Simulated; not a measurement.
# BiB: the cost of one run

Method: DFT r2SCAN, scalar-relativistic, plane waves, PAW.

3 further runs of the same task are left out: 1 that didn't finish, 2 set aside as unsound or not needed.

### 1 The structure to begin with

It takes space group P-6m2 (No. 187, hexagonal). The conventional cell has a = 2.501 Å, b = 2.501 Å, c = 6.857 Å, α = 90.00°, β = 90.00°, γ = 120.00°. B (site symmetry -6m2) has 3 N at 1.44 Å as nearest neighbours. N (site symmetry -6m2) has 3 B at 1.44 Å as nearest neighbours.

Structure file:

```
CELL_PARAMETERS angstrom
2.50060 0.00000 0.00000
-1.25030 2.16558 0.00000
0.00000 0.00000 6.85739
ATOMIC_POSITIONS crystal
B 0.00000 0.00000 0.00000
B 0.33333 0.66667 0.50000
N 0.33333 0.66667 0.00000
N 0.66667 0.33333 0.50000
```

It goes back to an entry of the Materials Project, which need not be the stable form.

It is the result of an earlier relaxation at this level (volume 9.28 Å³/atom; gap on the mesh: 4.95 eV).

### 2 Swap N → Bi

BiB starts from the relaxed positions of BN, with all lengths scaled by 1.291, a guess from tabulated radii.

### 3 Probe: one point at the start (BiB)

input.yaml

```yaml
crystal:
  lattice:
    - [3.2273054552, 0.0, 0.0]
    - [-1.6136527276, 2.79492851, 0.0]
    - [0.0, 0.0, 8.8502456983]
  atoms:
    - { symbol: B, position: [0.0, 0.0, 0.0] }
    - { symbol: B, position: [0.3333333333, 0.6666666667, 0.5] }
    - { symbol: Bi, position: [0.3333333333, 0.6666666667, 0.0] }
    - { symbol: Bi, position: [0.6666666667, 0.3333333333, 0.5] }
basis:
  ecutwfc: 500
kpoints:
  mp_grid: { grid: [6, 6, 2] }
hamiltonian:
  xc: r2scan
scf:
  occupations: { method: gaussian, width: 0.1 }
output:
  forces: true
  stress: true
  eigenvalues: true
```

Command:

```console
> dft run input.yaml --threads 1 --pin off --max-ram 2560MiB --backend cpu --events-out ev --progress --plain --runs-dir out
```

**Question.** How long does this run take on 1 thread of Intel Xeon 6975P-C (Granite Rapids), shared host, and how much memory does it need?

About 3.2 s, with a peak of 0.53 GiB.
